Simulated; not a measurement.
# NaWN2: a trial structure relaxed, part 2 of 4

Aim: relax a trial structure of NaWN2 and see where it ends.

DFT PBE, scalar-relativistic, plane waves, PAW. The steps go on from the part before.

### 3 A loose first relaxation

input.yaml reads:

```yaml
crystal:
  lattice:
    - [4.059, 0.0, 0.0]
    - [0.0, 4.059, 0.0]
    - [0.0, 0.0, 3.12642272]
  atoms:
    - { symbol: Na, position: [0.5, 0.5, 0.5] }
    - { symbol: W, position: [0.0, 0.0, 0.0] }
    - { symbol: "N", position: [0.5, 0.0, 0.0] }
    - { symbol: "N", position: [0.0, 0.5, 0.0] }
basis:
  ecutwfc: 420
kpoints:
  mp_grid: { grid: [4, 4, 6] }
hamiltonian:
  xc: pbe
scf:
  occupations: { method: gaussian, width: 0.1 }
  lower_state_search: "off"
output:
  forces: true
  stress: true
  eigenvalues: true
relax:
  adjacent_minimum: "off"
  f_tol: 0.04
  max_steps: 70
  cell: { stress_tol: 0.4 }
```

On the command line:

```bash
$ dft run input.yaml --threads 1 --pin off --max-ram 2048MiB --backend cpu --events-out ev --progress --plain --runs-dir out
```

Standard output:

```text
Warning: RAYON_NUM_THREADS=1 ignored (pool sized by the plan → 1); use --threads N
Engine: dft, x86_64-unknown-linux-gnu
Pseudopotentials: kind: paw
Pseudopotential: Na, paw, valence charge 9, recommended cutoff 420 eV (normal), Na.paw
Pseudopotential: W, paw, valence charge 14, recommended cutoff 420 eV (normal), W.paw
Pseudopotential: N, paw, valence charge 5, recommended cutoff 420 eV (normal), N.paw
Functional definition: PBE
  parameter kappa = 0.804
  parameter beta = 0.06672455060314922
  exchange = pbe_x(kappa = kappa, mu = beta*pi^2/3)
  correlation = pbe_c(beta = beta)
Crystal: 4 atoms, lattice volume = 51.509 Å³
Basis set: ecut = 420 eV, 995 PW (Γ), exchange–correlation on 60×60×48 points (8 copies of the dense FFT grid, shifted against one another)
Bands: 21, of which v1, the nominal top of the filled ones, is band 17 counted from 1 (16 counted from 0)
Symmetry: 16 space group operations
Space group: P4/mmm (ITA 123), of the structure as read, at distance tolerance 3.7e-5 Å
k-points: 24 of 96
Non-local potential: Na, projectors of the file, l = 0: 3, l = 1: 2, l = 2: 1
Non-local potential: W, projectors of the file, l = 0: 3, l = 1: 2, l = 2: 2, l = 3: 1
Non-local potential: N, projectors of the file, l = 0: 2, l = 1: 2, l = 2: 1
PAW form: soft (Blöchl's): semilocal exchange-correlation on the pseudo side does not see the compensation charge
PAW one-centre angular grid: Na, 110 points (default); XC on 64 Gauss nodes
PAW one-centre angular grid: W, 590 points (default); XC on 64 Gauss nodes
PAW one-centre angular grid: N, 110 points (default); XC on 64 Gauss nodes
Initial density: superposition of atomic densities (neutral atoms: chi_scale 0, normalization atom), corrected by the library's trained network
Initial wavefunctions: pseudopotential atomic-orbital guess
Functional: x = pbe(κ = 0.804, μ = 0.2195149727645171), c = pbe(β = 0.06672455060314922)
SCF iter   1: F=—  HF=-12639.082354 eV  |F-HF|=—  |Δ(HF+E_count)|=         —  Δρ=1.96e-2  dr2=7.39e-2  ethr=1.77e-3  ⟨swp⟩=5.1  Hψ=2293  notcnv=0
preconditioner: auto → Kerker (q_TF=auto, 2.533 Å⁻¹)  [metal: Δε(μ)=0.038 eV  Ē_g=12.947 eV  σ=0.100 eV  W_gap=0.21  n_scr=10 (ndim 8)  ℏωp=24.8 eV  f_vac=0.001  D(μ)=3.95/eV (n_scr^D=46)]
SCF iter   2: F=—  HF=-12639.069310 eV  |F-HF|=—  |Δ(HF+E_count)|=   1.30e-2  Δρ=9.94e-3  dr2=2.19e-2  ethr=2.24e-4  ⟨swp⟩=1.0  Hψ=696  notcnv=0
SCF iter   3: F=—  HF=-12639.063190 eV  |F-HF|=—  |Δ(HF+E_count)|=   6.12e-3  Δρ=1.35e-3  dr2=6.63e-4  ethr=6.63e-5  ⟨swp⟩=1.6  Hψ=567  notcnv=0
SCF iter   4: F=—  HF=-12639.063170 eV  |F-HF|=—  |Δ(HF+E_count)|=   1.95e-5  Δρ=4.15e-4  dr2=9.89e-5  ethr=2.01e-6  ⟨swp⟩=1.3  Hψ=530  notcnv=0
SCF iter   5: F=—  HF=-12639.063321 eV  |F-HF|=—  |Δ(HF+E_count)|=   1.51e-4  Δρ=1.01e-4  dr2=6.98e-6  ethr=3.00e-7  ⟨swp⟩=2.3  Hψ=684  notcnv=0
SCF iter   6: F=—  HF=-12639.063324 eV  |F-HF|=—  |Δ(HF+E_count)|=   2.08e-6  Δρ=3.07e-5  dr2=8.29e-7  ethr=2.12e-8  ⟨swp⟩=2.2  Hψ=639  notcnv=0
SCF iter   7: F=-12639.063324 eV  HF=-12639.063324 eV  |F-HF|=5.32e-9  |Δ(HF+E_count)|=   4.25e-8  Δρ=1.04e-5  dr2=6.34e-8  ethr=3.03e-10  ⟨swp⟩=5.9  Hψ=2003  notcnv=0
SCF 1 converged in 7 iterations: F = -12639.063324 eV  dr2 = 6.34e-8
relax step   1: F+E_penalty+E_count = -12639.06332358 eV  Δ(F+E_penalty+E_count) = +0.000e0 eV  max|allowed force component| = 2.238e-29 eV/Å  Δτ_max = 0.0000 Å  P = -10.423 GPa  Ω = 51.509 Å³  (7 SCF iters, dr2 threshold 1.00e-7 eV, accepted)
Crystal: 4 atoms, lattice volume = 50.068 Å³
Basis set: ecut = 420 eV, 1011 PW (Γ), exchange–correlation on 60×60×48 points (8 copies of the dense FFT grid, shifted against one another)
Initial density: handed on by an earlier stage of this run
Initial wavefunctions: those handed on with the density
iter 1 solved again at ethr=6.48e-4 eV; its pass at ethr=3.10e-3 eV (dr2=2.14e-1 eV) is discarded
SCF iter   1: F=—  HF=-12639.230542 eV  |F-HF|=—  |Δ(HF+E_count)|=         —  Δρ=1.87e-2  dr2=2.17e-1  ethr=6.48e-4  ⟨swp⟩=1.0  Hψ=2779  notcnv=0
preconditioner: auto → Kerker (q_TF=auto, 2.545 Å⁻¹)  [metal: Δε(μ)=0.038 eV  Ē_g=13.421 eV  σ=0.100 eV  W_gap=0.21  n_scr=18 (ndim 8)  ℏωp=25.2 eV  f_vac=0.000  D(μ)=3.88/eV (n_scr^D=46)]
SCF iter   2: F=—  HF=-12639.208826 eV  |F-HF|=—  |Δ(HF+E_count)|=   2.17e-2  Δρ=9.73e-3  dr2=6.19e-2  ethr=6.48e-4  ⟨swp⟩=1.0  Hψ=504  notcnv=0
SCF iter   3: F=—  HF=-12639.200004 eV  |F-HF|=—  |Δ(HF+E_count)|=   8.82e-3  Δρ=1.40e-3  dr2=1.16e-3  ethr=1.88e-4  ⟨swp⟩=1.5  Hψ=550  notcnv=0
SCF iter   4: F=—  HF=-12639.199926 eV  |F-HF|=—  |Δ(HF+E_count)|=   7.80e-5  Δρ=3.63e-4  dr2=8.05e-5  ethr=3.52e-6  ⟨swp⟩=1.8  Hψ=626  notcnv=0
SCF iter   5: F=—  HF=-12639.200058 eV  |F-HF|=—  |Δ(HF+E_count)|=   1.33e-4  Δρ=1.48e-4  dr2=1.30e-5  ethr=2.44e-7  ⟨swp⟩=2.3  Hψ=737  notcnv=0
SCF iter   6: F=—  HF=-12639.200057 eV  |F-HF|=—  |Δ(HF+E_count)|=   9.16e-7  Δρ=4.85e-5  dr2=2.82e-6  ethr=3.93e-8  ⟨swp⟩=2.3  Hψ=699  notcnv=0
SCF iter   7: F=-12639.200057 eV  HF=-12639.200057 eV  |F-HF|=7.97e-8  |Δ(HF+E_count)|=   2.52e-7  Δρ=1.89e-5  dr2=1.33e-7  ethr=1.21e-9  ⟨swp⟩=3.7  Hψ=2085  notcnv=0
SCF 2 converged in 7 iterations: F = -12639.200057 eV  dr2 = 1.33e-7
relax step   2: F+E_penalty+E_count = -12639.20005709 eV  Δ(F+E_penalty+E_count) = -1.367e-1 eV  max|allowed force component| = 4.635e-30 eV/Å  Δτ_max = 0.0000 Å  P = +2.237 GPa  Ω = 50.068 Å³  energy of the carried Pulay correction = +3.516e-3 eV  (7 SCF iters, dr2 threshold 4.00e-7 eV, accepted)
Crystal: 4 atoms, lattice volume = 50.023 Å³
iter 1 solved again at ethr=1.65e-5 eV; its pass at ethr=3.10e-3 eV (dr2=5.45e-3 eV) is discarded
SCF iter   1: F=—  HF=-12639.210724 eV  |F-HF|=—  |Δ(HF+E_count)|=         —  Δρ=3.16e-3  dr2=5.66e-3  ethr=1.65e-5  ⟨swp⟩=1.2  Hψ=2679  notcnv=0
preconditioner: auto → Kerker (q_TF=auto, 2.546 Å⁻¹)  [metal: Δε(μ)=0.085 eV  Ē_g=13.328 eV  σ=0.100 eV  W_gap=0.45  n_scr=18 (ndim 8)  ℏωp=25.2 eV  f_vac=0.000  D(μ)=3.68/eV (n_scr^D=38)]
SCF iter   2: F=—  HF=-12639.210143 eV  |F-HF|=—  |Δ(HF+E_count)|=   5.81e-4  Δρ=1.47e-3  dr2=1.15e-3  ethr=1.65e-5  ⟨swp⟩=1.0  Hψ=504  notcnv=0
preconditioner: auto → Resta (q_TF=auto, 2.546 Å⁻¹)  ε∞=4.6  [insulator: Δε(μ)=0.098 eV  Ē_g=13.328 eV  σ=0.100 eV  W_gap=0.51  n_scr=18 (ndim 8)  ℏωp=25.2 eV  f_vac=0.000  D(μ)=3.54/eV (n_scr^D=38)  ε∞_Penn≈4.6]
SCF iter   3: F=—  HF=-12639.209963 eV  |F-HF|=—  |Δ(HF+E_count)|=   1.80e-4  Δρ=2.48e-4  dr2=3.46e-5  ethr=3.48e-6  ⟨swp⟩=1.8  Hψ=574  notcnv=0
SCF iter   4: F=—  HF=-12639.210102 eV  |F-HF|=—  |Δ(HF+E_count)|=   1.39e-4  Δρ=5.51e-5  dr2=2.63e-6  ethr=1.05e-7  ⟨swp⟩=2.0  Hψ=636  notcnv=0
iter 5 did not close the SCF: its close was put off for the readings that it lacked (scf_convergence_deferred on its scf_iter line)
SCF iter   5: F=-12639.210101 eV  HF=-12639.210101 eV  |F-HF|=1.48e-8  |Δ(HF+E_count)|=   2.12e-7  Δρ=1.40e-5  dr2=1.31e-7  ethr=7.96e-9  ⟨swp⟩=1.1  Hψ=506  notcnv=0
SCF iter   6: F=-12639.210101 eV  HF=-12639.210101 eV  |F-HF|=1.40e-9  |Δ(HF+E_count)|=   1.46e-8  Δρ=2.14e-6  dr2=1.89e-9  ethr=3.98e-10  ⟨swp⟩=2.0  Hψ=1760  notcnv=0
SCF 3 converged in 6 iterations: F = -12639.210101 eV  dr2 = 1.89e-9
relax step   3: F+E_penalty+E_count = -12639.21010143 eV  Δ(F+E_penalty+E_count) = -1.004e-2 eV  max|allowed force component| = 1.430e-29 eV/Å  Δτ_max = 0.0000 Å  P = -0.212 GPa  Ω = 50.023 Å³  energy of the carried Pulay correction = +3.561e-3 eV  (6 SCF iters, dr2 threshold 4.00e-7 eV, accepted)
Basis set: ecut = 420 eV, 1011 PW (Γ), exchange–correlation on 54×54×48 points (8 copies of the dense FFT grid, shifted against one another)
Initial wavefunctions: pseudopotential atomic-orbital guess (no wavefunctions were taken with the density)
iter 1 solved again at ethr=2.91e-8 eV; its pass at ethr=3.10e-3 eV (dr2=9.62e-6 eV) is discarded
SCF iter   1: F=—  HF=-12639.207973 eV  |F-HF|=—  |Δ(HF+E_count)|=         —  Δρ=2.62e-4  dr2=2.75e-6  ethr=2.91e-8  ⟨swp⟩=3.2  Hψ=3576  notcnv=0
preconditioner: auto → Resta (q_TF=auto, 2.546 Å⁻¹)  ε∞=4.6  [insulator: Δε(μ)=0.105 eV  Ē_g=13.325 eV  σ=0.100 eV  W_gap=0.54  n_scr=18 (ndim 8)  ℏωp=25.2 eV  f_vac=0.000  D(μ)=3.47/eV (n_scr^D=30)  ε∞_Penn≈4.6]
SCF iter   2: F=—  HF=-12639.207968 eV  |F-HF|=—  |Δ(HF+E_count)|=   4.96e-6  Δρ=1.33e-4  dr2=5.80e-7  ethr=8.32e-9  ⟨swp⟩=2.0  Hψ=827  notcnv=0
SCF iter   3: F=—  HF=-12639.208015 eV  |F-HF|=—  |Δ(HF+E_count)|=   4.69e-5  Δρ=1.22e-5  dr2=1.79e-8  ethr=1.76e-9  ⟨swp⟩=2.0  Hψ=745  notcnv=0
iter 4 did not close the SCF: its close was put off for the readings that it lacked (scf_convergence_deferred on its scf_iter line)
SCF iter   4: F=-12639.208016 eV  HF=-12639.208016 eV  |F-HF|=3.97e-10  |Δ(HF+E_count)|=   2.04e-7  Δρ=2.81e-6  dr2=1.78e-9  ethr=5.41e-11  ⟨swp⟩=2.8  Hψ=851  notcnv=0
iter 5 did not close the SCF: its close was put off for the readings that it lacked (scf_convergence_deferred on its scf_iter line)
SCF iter   5: F=-12639.208016 eV  HF=-12639.208016 eV  |F-HF|=7.28e-12  |Δ(HF+E_count)|=   1.02e-9  Δρ=2.78e-7  dr2=1.62e-11  ethr=5.39e-12  ⟨swp⟩=2.8  Hψ=757  notcnv=0
SCF iter   6: F=-12639.208016 eV  HF=-12639.208016 eV  |F-HF|=5.46e-12  |Δ(HF+E_count)|=  3.64e-12  Δρ=8.26e-8  dr2=3.52e-12  ethr=1.00e-12  ⟨swp⟩=2.0  Hψ=1346  notcnv=0
SCF 4 converged in 6 iterations: F = -12639.208016 eV  dr2 = 3.52e-12
relax step   4: F+E_penalty+E_count = -12639.20801556 eV  Δ(F+E_penalty+E_count) = +2.086e-3 eV  max|allowed force component| = 1.282e-30 eV/Å  Δτ_max = 0.0000 Å  P = -0.294 GPa  Ω = 50.023 Å³  stress off target by 4.90e-1 GPa  SCF on the basis re-selected at this cell (its energy is not comparable with the rows above)  (6 SCF iters)
basis re-selected at this cell: Δ(F+E_penalty+E_count) = +2.086e-3 eV, ΔP = -0.082 GPa vs the last step (what re-selecting the basis moved, of the pressure what is left beyond the Pulay correction that the steps carried, after the strain that the cell walked since its last selection, with what the two solves' SCF thresholds leave and, on support functions, any second-order correction that the steps lacked; it is no measure of the basis error at this ecutwfc). The dense FFT grid was sized anew with the basis: this SCF ran on 27×27×24 points, the steps before it on 30×30×24, so part of this shift can come from that change (see relax.cell in the input reference). This SCF's stress stands 4.90e-1 GPa from its target on what of the cell is left free (relax.cell.stress_tol is 4.00e-1 GPa) and its largest allowed force component is 1.28e-30 eV/Å (relax.f_tol is 4.00e-2 eV/Å): not within both, so this SCF does not close the relaxation
Crystal: 4 atoms, lattice volume = 50.005 Å³
iter 1 solved again at ethr=2.74e-7 eV; its pass at ethr=3.10e-3 eV (dr2=9.04e-5 eV) is discarded
SCF iter   1: F=—  HF=-12639.208338 eV  |F-HF|=—  |Δ(HF+E_count)|=         —  Δρ=4.02e-4  dr2=9.86e-5  ethr=2.74e-7  ⟨swp⟩=2.0  Hψ=2624  notcnv=0
preconditioner: auto → Resta (q_TF=auto, 2.546 Å⁻¹)  ε∞=4.6  [insulator: Δε(μ)=0.103 eV  Ē_g=13.334 eV  σ=0.100 eV  W_gap=0.53  n_scr=18 (ndim 8)  ℏωp=25.2 eV  f_vac=0.000  D(μ)=3.45/eV (n_scr^D=30)  ε∞_Penn≈4.6]
SCF iter   2: F=—  HF=-12639.208183 eV  |F-HF|=—  |Δ(HF+E_count)|=   1.56e-4  Δρ=1.53e-4  dr2=1.36e-5  ethr=2.74e-7  ⟨swp⟩=1.2  Hψ=509  notcnv=0
SCF iter   3: F=—  HF=-12639.208180 eV  |F-HF|=—  |Δ(HF+E_count)|=   2.29e-6  Δρ=4.46e-5  dr2=9.51e-7  ethr=4.13e-8  ⟨swp⟩=1.2  Hψ=510  notcnv=0
iter 4 did not close the SCF: its close was put off for the readings that it lacked (scf_convergence_deferred on its scf_iter line)
SCF iter   4: F=-12639.208180 eV  HF=-12639.208180 eV  |F-HF|=7.48e-8  |Δ(HF+E_count)|=   1.42e-7  Δρ=1.63e-5  dr2=1.05e-7  ethr=2.88e-9  ⟨swp⟩=2.0  Hψ=683  notcnv=0
iter 5 did not close the SCF: its close was put off for the readings that it lacked (scf_convergence_deferred on its scf_iter line)
SCF iter   5: F=-12639.208180 eV  HF=-12639.208180 eV  |F-HF|=4.17e-9  |Δ(HF+E_count)|=   1.32e-8  Δρ=4.28e-6  dr2=8.36e-9  ethr=3.17e-10  ⟨swp⟩=2.2  Hψ=647  notcnv=0
SCF iter   6: F=-12639.208180 eV  HF=-12639.208180 eV  |F-HF|=1.51e-10  |Δ(HF+E_count)|=  5.07e-10  Δρ=9.81e-7  dr2=3.30e-10  ethr=2.53e-11  ⟨swp⟩=1.5  Hψ=1352  notcnv=0
SCF 5 converged in 6 iterations: F = -12639.208180 eV  dr2 = 3.30e-10
relax step   5: F+E_penalty+E_count = -12639.20818034 eV  Δ(F+E_penalty+E_count) = -1.648e-4 eV  max|allowed force component| = 1.787e-29 eV/Å  Δτ_max = 0.0000 Å  P = -0.001 GPa  Ω = 50.005 Å³  energy of the carried Pulay correction = +4.494e-5 eV  (6 SCF iters, dr2 threshold 4.00e-7 eV, accepted)
iter 1 solved again at ethr=1.86e-8 eV; its pass at ethr=3.10e-3 eV (dr2=6.14e-6 eV) is discarded
SCF iter   1: F=—  HF=-12639.208320 eV  |F-HF|=—  |Δ(HF+E_count)|=         —  Δρ=1.66e-5  dr2=2.87e-8  ethr=1.86e-8  ⟨swp⟩=3.2  Hψ=3760  notcnv=0
preconditioner: auto → Resta (q_TF=auto, 2.546 Å⁻¹)  ε∞=4.6  [insulator: Δε(μ)=0.103 eV  Ē_g=13.333 eV  σ=0.100 eV  W_gap=0.53  n_scr=18 (ndim 8)  ℏωp=25.2 eV  f_vac=0.000  D(μ)=3.49/eV (n_scr^D=38)  ε∞_Penn≈4.6]
SCF iter   2: F=—  HF=-12639.208178 eV  |F-HF|=—  |Δ(HF+E_count)|=   1.42e-4  Δρ=7.88e-6  dr2=9.47e-9  ethr=8.68e-11  ⟨swp⟩=3.0  Hψ=1079  notcnv=0
SCF iter   3: F=—  HF=-12639.208178 eV  |F-HF|=—  |Δ(HF+E_count)|=   7.73e-9  Δρ=5.17e-6  dr2=3.12e-9  ethr=2.87e-11  ⟨swp⟩=1.0  Hψ=504  notcnv=0
iter 4 did not close the SCF: its close was put off for the readings that it lacked (scf_convergence_deferred on its scf_iter line)
SCF iter   4: F=-12639.208178 eV  HF=-12639.208178 eV  |F-HF|=5.46e-12  |Δ(HF+E_count)|=   7.03e-9  Δρ=2.71e-7  dr2=2.34e-11  ethr=9.46e-12  ⟨swp⟩=2.0  Hψ=696  notcnv=0
iter 5 did not close the SCF: its close was put off for the readings that it lacked (scf_convergence_deferred on its scf_iter line)
SCF iter   5: F=-12639.208178 eV  HF=-12639.208178 eV  |F-HF|=1.82e-12  |Δ(HF+E_count)|=  1.82e-11  Δρ=1.37e-7  dr2=4.52e-12  ethr=1.00e-12  ⟨swp⟩=1.0  Hψ=504  notcnv=0
iter 6 did not close the SCF: its close was put off for the readings that it lacked (scf_convergence_deferred on its scf_iter line)
SCF iter   6: F=-12639.208178 eV  HF=-12639.208178 eV  |F-HF|=0.00e0  |Δ(HF+E_count)|=  3.64e-12  Δρ=3.51e-8  dr2=2.52e-13  ethr=1.00e-12  ⟨swp⟩=1.0  Hψ=504  notcnv=0
iter 7 did not close the SCF: its close was put off for the readings that it lacked (scf_convergence_deferred on its scf_iter line)
SCF iter   7: F=-12639.208178 eV  HF=-12639.208178 eV  |F-HF|=3.64e-12  |Δ(HF+E_count)|=  1.82e-12  Δρ=1.08e-8  dr2=2.29e-14  ethr=1.00e-12  ⟨swp⟩=1.0  Hψ=504  notcnv=0
SCF iter   8: F=-12639.208178 eV  HF=-12639.208178 eV  |F-HF|=5.46e-12  |Δ(HF+E_count)|=  5.46e-12  Δρ=2.21e-9  dr2=1.06e-15  ethr=1.00e-12  ⟨swp⟩=1.1  Hψ=1108  notcnv=0
SCF 6 converged in 8 iterations: F = -12639.208178 eV  dr2 = 1.06e-15
relax step   6: F+E_penalty+E_count = -12639.20817825 eV  Δ(F+E_penalty+E_count) = +2.089e-6 eV  max|allowed force component| = 1.740e-29 eV/Å  Δτ_max = 0.0000 Å  P = -0.003 GPa  Ω = 50.005 Å³  stress off target by 3.39e-3 GPa  SCF on the basis re-selected at this cell (its energy is not comparable with the rows above)  (8 SCF iters)
basis re-selected at this cell: Δ(F+E_penalty+E_count) = +2.089e-6 eV, ΔP = -0.002 GPa vs the last step (what re-selecting the basis moved, of the pressure what is left beyond the Pulay correction that the steps carried, after the strain that the cell walked since its last selection, with what the two solves' SCF thresholds leave and, on support functions, any second-order correction that the steps lacked; it is no measure of the basis error at this ecutwfc). This SCF's stress stands 3.39e-3 GPa from its target on what of the cell is left free (relax.cell.stress_tol is 4.00e-1 GPa) and its largest allowed force component is 1.74e-29 eV/Å (relax.f_tol is 4.00e-2 eV/Å): within both
SCF converged after 8 iterations
Free energy (F): -12639.208178 eV
Harris-Foulkes:  -12639.208178 eV  (|F-HF|=5.46e-12)
Internal energy: -12639.190745 eV  (E = F + TS)
E sigma→0 (E₀):  -12639.199462 eV
Entropy (-TS):   -0.017433 eV (-4.358 meV/atom)
Fermi energy:    10.335007 eV
--- Per-component energies (eV) ---
  E_band       = -361.633344
  E_kinetic    = 825.715878
  E_local      = -2369.051231  (includes V_loc(G=0)·N_el)
  E_nonlocal   = 206.744011
  E_hartree    = 807.160711
  E_xc         = -423.871439
  E_vxc        = -438.517055  (∫ρ·V_xc dr)
  E_paw        = -9078.603848  (= ΣΔE_a)
  E_vpaw       = -200.846329  (= ΣTr[D̂ρ^β])
  E_aug_tail   = -0.000041  (compensation charges beyond the density's cutoff)
  E_ewald      = -2607.284787
  E_smearing   = -0.017433  (= −TS)
  E_closure    = 0.000000  (closes the sum)
  Σ components = -12639.208178   (vs F -12639.208178, Δ=0.00e0)
--- Forces (eV/Å), atoms counted from 1 ---
  atom   1  Na     0.00000000     0.00000000     0.00000000
  atom   2  W      0.00000000    -0.00000000     0.00000000
  atom   3  N      0.00000000     0.00000000     0.00000000
  atom   4  N      0.00000000     0.00000000     0.00000000
  max |Σ_I F_I| component: 3.14e-29 eV/Å
--- Stress (GPa, compression-positive) ---
       -0.003394       0.000000       0.000000
        0.000000      -0.003394       0.000000
        0.000000       0.000000      -0.001683
  P = ⅓ Tr σ = -0.0028 GPa (-0.028 kbar)
--- Band table (eV; the first three rows and the last of 24) ---
  k-point 0: bands = ["-63.8366", "-39.8882", "-28.1144", "-28.1144", "-27.9478", "-11.8312", "-11.8312", "-11.7752", "-4.4914", "-3.2867", "7.3836", "7.8524", "7.8524", "9.4273", "10.2741", "10.2741", "10.3969", "10.4354", "11.5429", "11.5429", "15.9803"]
  k-point 1: bands = ["-63.8348", "-39.8868", "-28.1102", "-28.1102", "-27.9940", "-11.8274", "-11.8274", "-11.8074", "-4.3572", "-3.2154", "7.2787", "7.9154", "7.9154", "9.7887", "9.9367", "10.2895", "10.2895", "10.4766", "11.0157", "11.0157", "16.0279"]
  k-point 2: bands = ["-63.8312", "-39.8839", "-28.1017", "-28.1017", "-28.0854", "-11.8706", "-11.8199", "-11.8199", "-4.0758", "-3.0663", "6.5845", "8.0878", "8.0878", "9.0601", "10.0039", "10.0039", "10.4091", "10.4091", "10.6426", "11.7438", "16.1033"]
  k-point 23: bands = ["-63.8292", "-39.8817", "-28.1253", "-28.1253", "-28.1251", "-11.8780", "-11.8336", "-11.8336", "-1.8550", "-1.8550", "4.4674", "4.5947", "5.1818", "5.7869", "5.7869", "11.3248", "13.4262", "14.2235", "14.2235", "14.6136", "15.5854"]
--- Relaxed structure (4 steps of the walk, 4 accepted, 2 SCFs on fresh bases) ---
  F+E_penalty+E_count = -12639.20817825 eV   max|allowed force component| = 1.740e-29 eV/Å   (the final SCF, on the basis selected at the relaxed cell)
  cell:  # Å, volume = 50.0052 Å³
    - [3.957247494917644, 2.10102362905386e-33, 0.0]
    - [2.10102362905386e-33, 3.957247494917644, 0.0]
    - [0.0, 0.0, 3.1932217705492536]
  atoms:
    - { symbol: Na, position: [0.5, 0.5, 0.5] }
    - { symbol: W, position: [1.0722512525054248e-36, -1.3213089370846728e-36, 0.0] }
    - { symbol: N, position: [0.5, -6.581204514027435e-37, 0.0] }
    - { symbol: N, position: [1.8578689662756093e-35, 0.5, 0.0] }
```

Run time: 5.7 s. Hardware: 1 thread of Intel Xeon 6975P-C (Granite Rapids), shared host; peak memory 0.4 GiB.

Relaxation path:

| step | E - E(step 1) (eV/cell) | largest force component (eV/Å) | pressure (GPa) | volume (Å³) |
| --- | --- | --- | --- | --- |
| 1 | 0.0000 | 0.0000 | -10.42 | 51.51 |
| 2 | -0.1367 | 0.0000 | 2.24 | 50.07 |
| 3 | -0.1468 | 0.0000 | -0.21 | 50.02 |
| 4 | -0.1447 | 0.0000 | -0.29 | 50.02 |
| 5 | -0.1449 | 0.0000 | 0.00 | 50.01 |
| 6 | -0.1449 | 0.0000 | 0.00 | 50.01 |

Step 1 is the start. Steps 4, 6 each repeat the geometry before them on a plane-wave basis chosen anew, so the energy can jump there without any move.

|  | before | after | change |
| --- | --- | --- | --- |
| a (Å) | 4.059 | 3.957 | -2.5 % |
| b (Å) | 4.059 | 3.957 | -2.5 % |
| c (Å) | 3.126 | 3.193 | +2.1 % |
| volume (Å³/atom) | 12.88 | 12.50 | -2.9 % |
| shortest distance (Å) | 2.030 | 1.979 | -2.5 % |
| space group (0.01 Å) | P4/mmm | P4/mmm | same |

Forces and stress were held to the start's 16 operations: a distortion of lower symmetry was not tested.

(Continued in part 3 of 4.)
